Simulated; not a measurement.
# TaGe3: what a guessed cell relaxes into, part 2 of 4

Aim: relax a trial structure of TaGe3 and see where it ends.

DFT PBE, scalar-relativistic, plane waves, PAW.

**3. Rough relaxation on the coarse mesh**

Input file input.yaml:

```yaml
crystal:
  lattice:
    - [5.5269777, 0.0, 0.0]
    - [0.0, 5.5269777, 0.0]
    - [0.0, 0.0, 5.5269777]
  atoms:
    - { symbol: Ta, position: [0.0, 0.0, 0.0] }
    - { symbol: Ta, position: [0.5, 0.5, 0.5] }
    - { symbol: Ge, position: [0.83192565, 0.5, 0.5] }
    - { symbol: Ge, position: [0.16807435, 0.5, 0.5] }
    - { symbol: Ge, position: [0.5, 0.83192565, 0.5] }
    - { symbol: Ge, position: [0.5, 0.16807435, 0.5] }
    - { symbol: Ge, position: [0.5, 0.5, 0.83192565] }
    - { symbol: Ge, position: [0.5, 0.5, 0.16807435] }
basis:
  ecutwfc: 420
kpoints:
  mp_grid: { grid: [4, 4, 4] }
hamiltonian:
  xc: pbe
scf:
  occupations: { method: gaussian, width: 0.1 }
  lower_state_search: "off"
output:
  forces: true
  stress: true
  eigenvalues: true
relax:
  adjacent_minimum: "off"
  f_tol: 0.04
  max_steps: 70
  cell: { stress_tol: 0.4 }
```

The run is started by

```console
$ dft run input.yaml --threads 1 --pin off --max-ram 2560MiB --backend cpu --events-out ev --progress --plain --runs-dir out
```

Log:

```text
Warning: RAYON_NUM_THREADS=1 ignored (pool sized by the plan → 1); use --threads N
Engine: dft, x86_64-unknown-linux-gnu
Pseudopotentials: kind: paw
Pseudopotential: Ta, paw, valence charge 13, recommended cutoff 420 eV (normal), Ta.paw
Pseudopotential: Ge, paw, valence charge 14, recommended cutoff 420 eV (normal), Ge.paw
Functional definition: PBE
  parameter kappa = 0.804
  parameter beta = 0.06672455060314922
  exchange = pbe_x(kappa = kappa, mu = beta*pi^2/3)
  correlation = pbe_c(beta = beta)
Crystal: 8 atoms, lattice volume = 168.835 Å³
Basis set: ecut = 420 eV, 3287 PW (Γ), exchange–correlation on 80×80×80 points (8 copies of the dense FFT grid, shifted against one another)
Bands: 66, of which v1, the nominal top of the filled ones, is band 55 counted from 1 (54 counted from 0)
Symmetry: 48 space group operations
Space group: Pm-3m (ITA 221), of the structure as read, at distance tolerance 5.5e-5 Å
k-points: 10 of 64
Non-local potential: Ta, projectors of the file, l = 0: 3, l = 1: 2, l = 2: 2, l = 3: 1
Non-local potential: Ge, projectors of the file, l = 0: 2, l = 1: 2, l = 2: 3, l = 3: 1
PAW form: soft (Blöchl's): semilocal exchange-correlation on the pseudo side does not see the compensation charge
PAW one-centre angular grid: Ta, 590 points (default); XC on 64 Gauss nodes
PAW one-centre angular grid: Ge, 590 points (default); XC on 64 Gauss nodes
Initial density: superposition of atomic densities (neutral atoms: chi_scale 0, normalization atom), corrected by the library's trained network
Initial wavefunctions: pseudopotential atomic-orbital guess
Functional: x = pbe(κ = 0.804, μ = 0.2195149727645171), c = pbe(β = 0.06672455060314922)
SCF iter   1: F=—  HF=-45578.310433 eV  |F-HF|=—  |Δ(HF+E_count)|=         —  Δρ=2.40e-2  dr2=2.06e0  ethr=1.77e-3  ⟨swp⟩=6.1  Hψ=2685  notcnv=0
preconditioner: auto → LDOS  [metal: Δε(μ)=0.037 eV  Ē_g=20.955 eV  σ=0.100 eV  W_gap=0.21  n_scr=32 (ndim 8)  ℏωp=27.7 eV  f_vac=0.031  D(μ)=7.98/eV (n_scr^D=80)  β→1.0]
SCF iter   2: F=—  HF=-45578.100022 eV  |F-HF|=—  |Δ(HF+E_count)|=   2.10e-1  Δρ=1.53e-2  dr2=6.86e-1  ethr=1.77e-3  ⟨swp⟩=3.0  Hψ=1367  notcnv=0  defer=27
SCF iter   3: F=—  HF=-45577.915566 eV  |F-HF|=—  |Δ(HF+E_count)|=   1.84e-1  Δρ=3.24e-3  dr2=2.86e-2  ethr=6.24e-4  ⟨swp⟩=2.2  Hψ=1188  notcnv=0  defer=27
SCF iter   4: F=—  HF=-45577.912174 eV  |F-HF|=—  |Δ(HF+E_count)|=   3.39e-3  Δρ=1.07e-3  dr2=1.60e-3  ethr=2.60e-5  ⟨swp⟩=2.0  Hψ=1000  notcnv=0  defer=27
SCF iter   5: F=—  HF=-45577.911951 eV  |F-HF|=—  |Δ(HF+E_count)|=   2.23e-4  Δρ=2.83e-4  dr2=1.57e-4  ethr=1.46e-6  ⟨swp⟩=2.0  Hψ=1107  notcnv=0  defer=27
SCF iter   6: F=—  HF=-45577.912029 eV  |F-HF|=—  |Δ(HF+E_count)|=   7.79e-5  Δρ=6.19e-5  dr2=1.26e-5  ethr=1.42e-7  ⟨swp⟩=2.1  Hψ=824  notcnv=0  defer=27
SCF iter   7: F=—  HF=-45577.912107 eV  |F-HF|=—  |Δ(HF+E_count)|=   7.86e-5  Δρ=2.32e-5  dr2=1.98e-6  ethr=1.15e-8  ⟨swp⟩=2.0  Hψ=1128  notcnv=0  defer=27
SCF iter   8: F=-45577.912107 eV  HF=-45577.912107 eV  |F-HF|=7.71e-10  |Δ(HF+E_count)|=   1.80e-7  Δρ=2.91e-6  dr2=1.57e-8  ethr=9.09e-11  ⟨swp⟩=9.5  Hψ=3328  notcnv=0
SCF 1 converged in 8 iterations: F = -45577.912107 eV  dr2 = 1.57e-8
relax step   1: F+E_penalty+E_count = -45577.91210740 eV  Δ(F+E_penalty+E_count) = +0.000e0 eV  max|allowed force component| = 1.237e1 eV/Å  Δτ_max = 0.0000 Å  P = +117.169 GPa  Ω = 168.835 Å³  (8 SCF iters, dr2 threshold 1.00e-7 eV, accepted)
Crystal: 8 atoms, lattice volume = 194.872 Å³
Basis set: ecut = 420 eV, 3791 PW (Γ), exchange–correlation on 80×80×80 points (8 copies of the dense FFT grid, shifted against one another)
Initial density: handed on by an earlier stage of this run
Initial wavefunctions: those handed on with the density
SCF iter   1: F=—  HF=-45596.333520 eV  |F-HF|=—  |Δ(HF+E_count)|=         —  Δρ=4.17e-2  dr2=1.37e1  ethr=3.10e-3  ⟨swp⟩=7.2  Hψ=2700  notcnv=0
preconditioner: auto → LDOS  [metal: Δε(μ)=0.002 eV  Ē_g=6.620 eV  σ=0.100 eV  W_gap=0.01  n_scr=56 (ndim 8)  ℏωp=15.5 eV  f_vac=0.064  D(μ)=24.99/eV (n_scr^D=364)  β→1.0]
SCF iter   2: F=—  HF=-45594.676403 eV  |F-HF|=—  |Δ(HF+E_count)|=    1.66e0  Δρ=1.71e-2  dr2=1.35e0  ethr=3.10e-3  ⟨swp⟩=3.1  Hψ=1044  notcnv=0  defer=23
SCF iter   3: F=—  HF=-45594.669154 eV  |F-HF|=—  |Δ(HF+E_count)|=   7.25e-3  Δρ=5.80e-3  dr2=1.50e-1  ethr=1.23e-3  ⟨swp⟩=3.2  Hψ=1242  notcnv=0  defer=22
SCF iter   4: F=—  HF=-45594.640221 eV  |F-HF|=—  |Δ(HF+E_count)|=   2.89e-2  Δρ=1.63e-3  dr2=5.58e-3  ethr=1.37e-4  ⟨swp⟩=2.0  Hψ=1189  notcnv=0  defer=22
SCF iter   5: F=—  HF=-45594.637606 eV  |F-HF|=—  |Δ(HF+E_count)|=   2.62e-3  Δρ=5.27e-4  dr2=8.68e-4  ethr=5.08e-6  ⟨swp⟩=2.0  Hψ=1142  notcnv=0  defer=22
SCF iter   6: F=—  HF=-45594.637668 eV  |F-HF|=—  |Δ(HF+E_count)|=   6.21e-5  Δρ=2.14e-4  dr2=1.82e-4  ethr=7.89e-7  ⟨swp⟩=2.0  Hψ=1063  notcnv=0  defer=22
SCF iter   7: F=—  HF=-45594.637915 eV  |F-HF|=—  |Δ(HF+E_count)|=   2.48e-4  Δρ=6.74e-5  dr2=2.29e-5  ethr=1.65e-7  ⟨swp⟩=2.0  Hψ=742  notcnv=0  defer=22
SCF iter   8: F=—  HF=-45594.637916 eV  |F-HF|=—  |Δ(HF+E_count)|=   1.01e-6  Δρ=1.76e-5  dr2=1.98e-6  ethr=2.09e-8  ⟨swp⟩=2.0  Hψ=707  notcnv=0  defer=22
SCF iter   9: F=-45594.637916 eV  HF=-45594.637916 eV  |F-HF|=3.29e-9  |Δ(HF+E_count)|=   2.60e-8  Δρ=3.63e-6  dr2=1.94e-8  ethr=7.27e-10  ⟨swp⟩=10.5  Hψ=2624  notcnv=0
SCF 2 converged in 9 iterations: F = -45594.637916 eV  dr2 = 1.94e-8
relax step   2: F+E_penalty+E_count = -45594.63791644 eV  Δ(F+E_penalty+E_count) = -1.673e1 eV  max|allowed force component| = 1.085e0 eV/Å  Δτ_max = 0.0581 Å  P = +71.426 GPa  Ω = 194.872 Å³  energy of the carried Pulay correction = -1.304e-2 eV  (9 SCF iters, dr2 threshold 8.00e-7 eV, accepted)
Crystal: 8 atoms, lattice volume = 223.281 Å³
Basis set: ecut = 420 eV, 4385 PW (Γ), exchange–correlation on 80×80×80 points (8 copies of the dense FFT grid, shifted against one another)
SCF iter   1: F=—  HF=-45605.574703 eV  |F-HF|=—  |Δ(HF+E_count)|=         —  Δρ=3.51e-2  dr2=1.45e1  ethr=3.10e-3  ⟨swp⟩=7.7  Hψ=2647  notcnv=0
preconditioner: auto → LDOS  [metal: Δε(μ)=0.007 eV  Ē_g=6.163 eV  σ=0.100 eV  W_gap=0.04  n_scr=56 (ndim 8)  ℏωp=14.5 eV  f_vac=0.111  D(μ)=26.29/eV (n_scr^D=364)  β→1.0]
SCF iter   2: F=—  HF=-45604.637183 eV  |F-HF|=—  |Δ(HF+E_count)|=   9.38e-1  Δρ=1.21e-2  dr2=1.33e0  ethr=3.10e-3  ⟨swp⟩=3.0  Hψ=1007  notcnv=0  defer=27
SCF iter   3: F=—  HF=-45604.642084 eV  |F-HF|=—  |Δ(HF+E_count)|=   4.90e-3  Δρ=4.22e-3  dr2=1.59e-1  ethr=1.21e-3  ⟨swp⟩=2.0  Hψ=754  notcnv=0  defer=27
SCF iter   4: F=—  HF=-45604.637856 eV  |F-HF|=—  |Δ(HF+E_count)|=   4.23e-3  Δρ=1.94e-3  dr2=1.99e-2  ethr=1.45e-4  ⟨swp⟩=2.2  Hψ=999  notcnv=0  defer=23
SCF iter   5: F=—  HF=-45604.633971 eV  |F-HF|=—  |Δ(HF+E_count)|=   3.89e-3  Δρ=9.46e-4  dr2=7.25e-3  ethr=1.81e-5  ⟨swp⟩=2.6  Hψ=1108  notcnv=0  defer=23
SCF iter   6: F=—  HF=-45604.633438 eV  |F-HF|=—  |Δ(HF+E_count)|=   5.32e-4  Δρ=2.12e-4  dr2=2.72e-4  ethr=6.59e-6  ⟨swp⟩=1.0  Hψ=637  notcnv=0  defer=23
SCF iter   7: F=—  HF=-45604.633406 eV  |F-HF|=—  |Δ(HF+E_count)|=   3.28e-5  Δρ=3.70e-5  dr2=4.40e-6  ethr=2.48e-7  ⟨swp⟩=2.2  Hψ=1085  notcnv=0  defer=23
SCF iter   8: F=-45604.633407 eV  HF=-45604.633407 eV  |F-HF|=4.51e-8  |Δ(HF+E_count)|=   1.85e-6  Δρ=1.03e-5  dr2=2.85e-7  ethr=7.27e-10  ⟨swp⟩=10.3  Hψ=3036  notcnv=0
SCF 3 converged in 8 iterations: F = -45604.633407 eV  dr2 = 2.85e-7
relax step   3: F+E_penalty+E_count = -45604.63340736 eV  Δ(F+E_penalty+E_count) = -9.995e0 eV  max|allowed force component| = 3.958e-1 eV/Å  Δτ_max = 0.0075 Å  P = +43.649 GPa  Ω = 223.281 Å³  energy of the carried Pulay correction = -2.531e-2 eV  (8 SCF iters, dr2 threshold 8.00e-7 eV, accepted)
[... from here on, the SCF cycles and remarks between the steps are left out ...]
relax step   4: F+E_penalty+E_count = -45611.08583225 eV  Δ(F+E_penalty+E_count) = -6.452e0 eV  max|allowed force component| = 1.781e-1 eV/Å  Δτ_max = 0.0024 Å  P = +24.144 GPa  Ω = 254.371 Å³  energy of the carried Pulay correction = -3.688e-2 eV  (9 SCF iters, dr2 threshold 8.00e-7 eV, accepted)
relax step   5: F+E_penalty+E_count = -45614.48746088 eV  Δ(F+E_penalty+E_count) = -3.402e0 eV  max|allowed force component| = 8.661e-2 eV/Å  Δτ_max = 0.0022 Å  P = +8.754 GPa  Ω = 288.221 Å³  energy of the carried Pulay correction = -4.776e-2 eV  (9 SCF iters, dr2 threshold 8.00e-7 eV, accepted)
relax step   6: F+E_penalty+E_count = -45615.07329603 eV  Δ(F+E_penalty+E_count) = -5.858e-1 eV  max|allowed force component| = 8.813e-3 eV/Å  Δτ_max = 0.0016 Å  P = -0.606 GPa  Ω = 311.778 Å³  energy of the carried Pulay correction = -5.446e-2 eV  (8 SCF iters, dr2 threshold 8.00e-7 eV, accepted)
relax step   7: F+E_penalty+E_count = -45615.07669984 eV  Δ(F+E_penalty+E_count) = -3.404e-3 eV  max|allowed force component| = 6.655e-3 eV/Å  Δτ_max = 0.0000 Å  P = +0.029 GPa  Ω = 310.138 Å³  energy of the carried Pulay correction = -5.402e-2 eV  (5 SCF iters, dr2 threshold 8.00e-7 eV, accepted)
relax step   8: F+E_penalty+E_count = -45617.12733998 eV  Δ(F+E_penalty+E_count) = -2.051e0 eV  max|allowed force component| = 6.872e-2 eV/Å  Δτ_max = 0.0000 Å  P = +9.086 GPa  Ω = 310.138 Å³  stress off target by 9.09e0 GPa  SCF on the basis re-selected at this cell (its energy is not comparable with the rows above)  (10 SCF iters)
relax step   9: F+E_penalty+E_count = -45618.16098582 eV  Δ(F+E_penalty+E_count) = -1.034e0 eV  max|allowed force component| = 3.792e-2 eV/Å  Δτ_max = 0.0010 Å  P = +5.030 GPa  Ω = 334.080 Å³  energy of the carried Pulay correction = -4.395e-3 eV  (9 SCF iters, dr2 threshold 8.00e-7 eV, accepted)
relax step  10: F+E_penalty+E_count = -45618.80771660 eV  Δ(F+E_penalty+E_count) = -6.467e-1 eV  max|allowed force component| = 1.813e-2 eV/Å  Δτ_max = 0.0007 Å  P = +0.453 GPa  Ω = 375.607 Å³  energy of the carried Pulay correction = -1.538e-2 eV  (9 SCF iters, dr2 threshold 8.00e-7 eV, accepted)
relax step  11: F+E_penalty+E_count = -45618.81426411 eV  Δ(F+E_penalty+E_count) = -6.548e-3 eV  max|allowed force component| = 3.740e-3 eV/Å  Δτ_max = 0.0003 Å  P = +0.074 GPa  Ω = 380.281 Å³  energy of the carried Pulay correction = -1.650e-2 eV  (8 SCF iters, dr2 threshold 5.12e-7 eV, accepted)
Basis set: ecut = 420 eV, 7441 PW (Γ), exchange–correlation on 100×100×100 points (8 copies of the dense FFT grid, shifted against one another)
iter 1 solved again at ethr=8.10e-6 eV; its pass at ethr=3.10e-3 eV (dr2=8.91e-3 eV) is discarded
SCF iter   1: F=—  HF=-45618.474112 eV  |F-HF|=—  |Δ(HF+E_count)|=         —  Δρ=2.73e-3  dr2=4.72e-3  ethr=8.10e-6  ⟨swp⟩=2.2  Hψ=3011  notcnv=0
preconditioner: auto → LDOS  [metal: Δε(μ)=0.014 eV  Ē_g=5.056 eV  σ=0.100 eV  W_gap=0.08  n_scr=80 (ndim 8)  ℏωp=11.1 eV  f_vac=0.312  D(μ)=33.41/eV (n_scr^D=436)  β→1.0]
SCF iter   2: F=—  HF=-45618.836008 eV  |F-HF|=—  |Δ(HF+E_count)|=   3.62e-1  Δρ=6.12e-4  dr2=5.24e-3  ethr=4.29e-6  ⟨swp⟩=4.0  Hψ=1442  notcnv=0
SCF iter   3: F=—  HF=-45618.831570 eV  |F-HF|=—  |Δ(HF+E_count)|=   4.44e-3  Δρ=3.21e-4  dr2=1.01e-3  ethr=4.29e-6  ⟨swp⟩=1.8  Hψ=695  notcnv=0
SCF iter   4: F=—  HF=-45618.834743 eV  |F-HF|=—  |Δ(HF+E_count)|=   3.17e-3  Δρ=1.65e-4  dr2=8.64e-5  ethr=9.20e-7  ⟨swp⟩=1.7  Hψ=673  notcnv=0
SCF iter   5: F=—  HF=-45618.836394 eV  |F-HF|=—  |Δ(HF+E_count)|=   1.65e-3  Δρ=7.20e-5  dr2=1.88e-5  ethr=7.85e-8  ⟨swp⟩=2.0  Hψ=1145  notcnv=0
SCF iter   6: F=—  HF=-45618.836697 eV  |F-HF|=—  |Δ(HF+E_count)|=   3.03e-4  Δρ=3.86e-5  dr2=9.50e-6  ethr=1.71e-8  ⟨swp⟩=2.1  Hψ=1157  notcnv=0
SCF iter   7: F=—  HF=-45618.836362 eV  |F-HF|=—  |Δ(HF+E_count)|=   3.35e-4  Δρ=2.38e-5  dr2=2.28e-6  ethr=8.64e-9  ⟨swp⟩=3.0  Hψ=1221  notcnv=0
SCF iter   8: F=—  HF=-45618.836363 eV  |F-HF|=—  |Δ(HF+E_count)|=   1.10e-6  Δρ=7.07e-6  dr2=2.52e-7  ethr=2.07e-9  ⟨swp⟩=2.2  Hψ=1231  notcnv=0
SCF iter   9: F=—  HF=-45618.836363 eV  |F-HF|=—  |Δ(HF+E_count)|=   4.95e-8  Δρ=4.92e-6  dr2=2.46e-7  ethr=2.29e-10  ⟨swp⟩=2.0  Hψ=1242  notcnv=0
SCF iter  10: F=-45618.836364 eV  HF=-45618.836364 eV  |F-HF|=1.31e-10  |Δ(HF+E_count)|=   2.50e-7  Δρ=8.67e-7  dr2=4.58e-9  ethr=4.65e-12  ⟨swp⟩=4.6  Hψ=2828  notcnv=0
SCF 12 converged in 10 iterations: F = -45618.836364 eV  dr2 = 4.58e-9
relax step  12: F+E_penalty+E_count = -45618.83636373 eV  Δ(F+E_penalty+E_count) = -2.210e-2 eV  max|allowed force component| = 4.323e-3 eV/Å  Δτ_max = 0.0000 Å  P = +0.163 GPa  Ω = 380.281 Å³  stress off target by 1.63e-1 GPa  SCF on the basis re-selected at this cell (its energy is not comparable with the rows above)  (10 SCF iters)
basis re-selected at this cell: Δ(F+E_penalty+E_count) = -2.210e-2 eV, ΔP = +0.089 GPa vs the last step (what re-selecting the basis moved, of the pressure what is left beyond the Pulay correction that the steps carried, after the strain that the cell walked since its last selection, with what the two solves' SCF thresholds leave and, on support functions, any second-order correction that the steps lacked; it is no measure of the basis error at this ecutwfc). The dense FFT grid was sized anew with the basis: this SCF ran on 50×50×50 points, the steps before it on 48×48×48, so part of this shift can come from that change (see relax.cell in the input reference). This SCF's stress stands 1.63e-1 GPa from its target on what of the cell is left free (relax.cell.stress_tol is 4.00e-1 GPa) and its largest allowed force component is 4.32e-3 eV/Å (relax.f_tol is 4.00e-2 eV/Å): within both
SCF converged after 10 iterations
Free energy (F): -45618.836364 eV
Harris-Foulkes:  -45618.836364 eV  (|F-HF|=1.31e-10)
Internal energy: -45618.668137 eV  (E = F + TS)
E sigma→0 (E₀):  -45618.752250 eV
Entropy (-TS):   -0.168227 eV (-21.028 meV/atom)
Fermi energy:    2.631760 eV
--- Per-component energies (eV) ---
  E_band       = -2022.174209
  E_kinetic    = 1377.476274
  E_local      = -24472.250732  (includes V_loc(G=0)·N_el)
  E_nonlocal   = 2527.703987
  E_hartree    = 10695.380465
  E_xc         = -873.402845
  E_vxc        = -771.874003  (∫ρ·V_xc dr)
  E_paw        = -28896.192129  (= ΣΔE_a)
  E_vpaw       = -2073.997494  (= ΣTr[D̂ρ^β])
  E_aug_tail   = 0.002105  (compensation charges beyond the density's cutoff)
  E_ewald      = -5977.385263
  E_smearing   = -0.168227  (= −TS)
  E_closure    = -0.000000  (closes the sum)
  Σ components = -45618.836364   (vs F -45618.836364, Δ=0.00e0)
--- Forces (eV/Å), atoms counted from 1 ---
  atom   1  Ta     0.00000000     0.00000000    -0.00000000
  atom   2  Ta     0.00000000     0.00000000     0.00000000
  atom   3  Ge     0.00432282    -0.00000000    -0.00000000
  atom   4  Ge    -0.00432282     0.00000000     0.00000000
  atom   5  Ge     0.00000000     0.00432282     0.00000000
  atom   6  Ge    -0.00000000    -0.00432282    -0.00000000
  atom   7  Ge     0.00000000    -0.00000000     0.00432282
  atom   8  Ge    -0.00000000     0.00000000    -0.00432282
  max |Σ_I F_I| component: 1.24e-17 eV/Å
--- Stress (GPa, compression-positive) ---
        0.162804      -0.000000       0.000000
       -0.000000       0.162804      -0.000000
        0.000000      -0.000000       0.162804
  P = ⅓ Tr σ = 0.1628 GPa (1.628 kbar)
--- Band table (eV; the first three rows and the last of 10) ---
  k-point 0: bands = ["-66.9712", "-65.3355", "-33.3668", "-33.3668", "-33.3668", "-31.9766", "-31.9766", "-31.9766", "-22.2189", "-22.2181", "-22.2181", "-22.0533", "-22.0533", "-22.0533", "-22.0526", "-22.0526", "-22.0526", "-22.0413", "-22.0413", "-22.0386", "-22.0386", "-22.0386", "-22.0335", "-22.0212", "-22.0176", "-22.0176", "-22.0176", "-22.0167", "-22.0167", "-21.9033", "-21.9033", "-21.9033", "-21.8845", "-21.8845", "-21.8845", "-21.7979", "-21.7979", "-21.7979", "-7.7431", "-6.7837", "-6.7837", "-3.6535", "-3.6535", "-3.6535", "-2.0353", "-0.3440", "-0.3440", "0.7945", "0.7945", "0.7945", "1.0508", "1.7629", "1.7629", "1.7629", "2.1318", "2.1318", "2.1318", "2.6548", "2.6548", "2.6812", "2.6812", "2.6812", "5.9995", "5.9995", "5.9995", "6.2804"]
  k-point 1: bands = ["-66.9712", "-65.3355", "-33.3668", "-33.3668", "-33.3668", "-31.9768", "-31.9766", "-31.9766", "-22.2186", "-22.2181", "-22.2065", "-22.0541", "-22.0541", "-22.0533", "-22.0531", "-22.0529", "-22.0529", "-22.0413", "-22.0398", "-22.0387", "-22.0385", "-22.0385", "-22.0344", "-22.0206", "-22.0178", "-22.0178", "-22.0176", "-22.0173", "-22.0167", "-21.9033", "-21.8999", "-21.8999", "-21.8867", "-21.8867", "-21.8845", "-21.8096", "-21.7979", "-21.7979", "-7.6541", "-6.8187", "-6.7833", "-4.1930", "-3.6461", "-3.6461", "-1.5300", "-0.3438", "-0.0889", "0.4648", "0.4648", "0.7987", "0.9635", "1.8739", "1.8739", "2.0332", "2.2045", "2.6753", "2.6755", "2.6981", "2.6981", "2.7392", "2.7430", "2.7430", "5.1776", "5.5145", "5.5145", "6.0525"]
  k-point 2: bands = ["-66.9712", "-65.3355", "-33.3668", "-33.3668", "-33.3668", "-31.9769", "-31.9766", "-31.9766", "-22.2186", "-22.2181", "-22.1939", "-22.0552", "-22.0552", "-22.0536", "-22.0533", "-22.0530", "-22.0530", "-22.0413", "-22.0388", "-22.0385", "-22.0385", "-22.0370", "-22.0368", "-22.0195", "-22.0183", "-22.0181", "-22.0181", "-22.0176", "-22.0167", "-21.9033", "-21.8934", "-21.8934", "-21.8919", "-21.8919", "-21.8845", "-21.8220", "-21.7979", "-21.7979", "-7.5450", "-6.8708", "-6.7828", "-4.5651", "-3.6386", "-3.6386", "-1.2838", "-0.3435", "0.1580", "0.2577", "0.2577", "0.8030", "1.1184", "1.8680", "1.8680", "1.9555", "2.6692", "2.6976", "2.8012", "2.8012", "2.8023", "2.9387", "3.6656", "3.6656", "4.3163", "4.5472", "4.5472", "4.8434"]
  k-point 9: bands = ["-66.9712", "-65.3354", "-33.3668", "-33.3668", "-33.3668", "-31.9769", "-31.9769", "-31.9769", "-22.1939", "-22.1939", "-22.1939", "-22.0635", "-22.0635", "-22.0635", "-22.0456", "-22.0456", "-22.0456", "-22.0416", "-22.0389", "-22.0389", "-22.0389", "-22.0371", "-22.0371", "-22.0209", "-22.0209", "-22.0181", "-22.0181", "-22.0181", "-22.0132", "-21.8928", "-21.8928", "-21.8928", "-21.8909", "-21.8909", "-21.8909", "-21.8225", "-21.8217", "-21.8217", "-6.8656", "-6.8656", "-6.8656", "-6.0080", "-3.7439", "-3.7439", "-0.1467", "-0.1467", "-0.1467", "0.6429", "0.6429", "0.6429", "1.1339", "2.6555", "2.6555", "2.6555", "2.7120", "2.7120", "3.0617", "3.0617", "3.0617", "3.8196", "3.8196", "3.8196", "4.2783", "4.2783", "4.6323", "4.9478"]
--- Relaxed structure (10 steps of the walk, 10 accepted, 2 SCFs on fresh bases) ---
  F+E_penalty+E_count = -45618.83636373 eV   max|allowed force component| = 4.323e-3 eV/Å   (the final SCF, on the basis selected at the relaxed cell)
  cell:  # Å, volume = 380.2807 Å³
    - [7.244939314955466, -9.243460644546029e-33, 6.002481660006885e-33]
    - [-1.0390492358820407e-32, 7.244939314955466, -2.246918268451775e-34]
    - [2.8567960841744003e-33, -2.246918268451775e-34, 7.244939314955466]
  atoms:
    - { symbol: Ta, position: [-2.8942069386126513e-19, 2.5003434579542293e-19, 1.6551461444012052e-19] }
    - { symbol: Ta, position: [0.5, 0.5, 0.5] }
    - { symbol: Ge, position: [0.842559280387602, 0.5, 0.5] }
    - { symbol: Ge, position: [0.15744071961239803, 0.5, 0.5] }
    - { symbol: Ge, position: [0.5, 0.842559280387602, 0.5] }
    - { symbol: Ge, position: [0.5, 0.15744071961239803, 0.5] }
    - { symbol: Ge, position: [0.5, 0.5, 0.842559280387602] }
    - { symbol: Ge, position: [0.5, 0.5, 0.15744071961239803] }
```

It took 86 s on 1 thread of Intel Xeon 6975P-C (Granite Rapids), shared host; peak memory 0.71 GiB.

Step by step:

```
step  energy from step 1 (eV/cell)  largest force component (eV/Å)  pressure (GPa)  volume (Å³)
   1                        0.0000                         12.3690          117.17       168.84
   2                      -16.7258                          1.0851           71.43       194.87
   3                      -26.7213                          0.3958           43.65       223.28
   4                      -33.1737                          0.1781           24.14       254.37
   5                      -36.5754                          0.0866            8.75       288.22
   6                      -37.1612                          0.0088           -0.61       311.78
   7                      -37.1646                          0.0067            0.03       310.14
   8                      -39.2152                          0.0687            9.09       310.14
   9                      -40.2489                          0.0379            5.03       334.08
  10                      -40.8956                          0.0181            0.45       375.61
  11                      -40.9022                          0.0037            0.07       380.28
  12                      -40.9243                          0.0043            0.16       380.28
```

Step 1 is the start. Steps 8, 12 each repeat the geometry before them on a plane-wave basis chosen anew, so the energy can jump there without any move.

|  | before | after | change |
| --- | --- | --- | --- |
| a (Å) | 5.527 | 7.245 | +31.1 % |
| b (Å) | 5.527 | 7.245 | +31.1 % |
| c (Å) | 5.527 | 7.245 | +31.1 % |
| volume (Å³/atom) | 21.10 | 47.54 | +125.2 % |
| shortest distance (Å) | 1.835 | 2.281 | +24.4 % |
| space group (0.01 Å) | Pm-3m | Pm-3m | same |

The run keeps the 48 symmetry operations of the start, so it could not have lowered the symmetry.

(Part 2 of 4 ends here.)
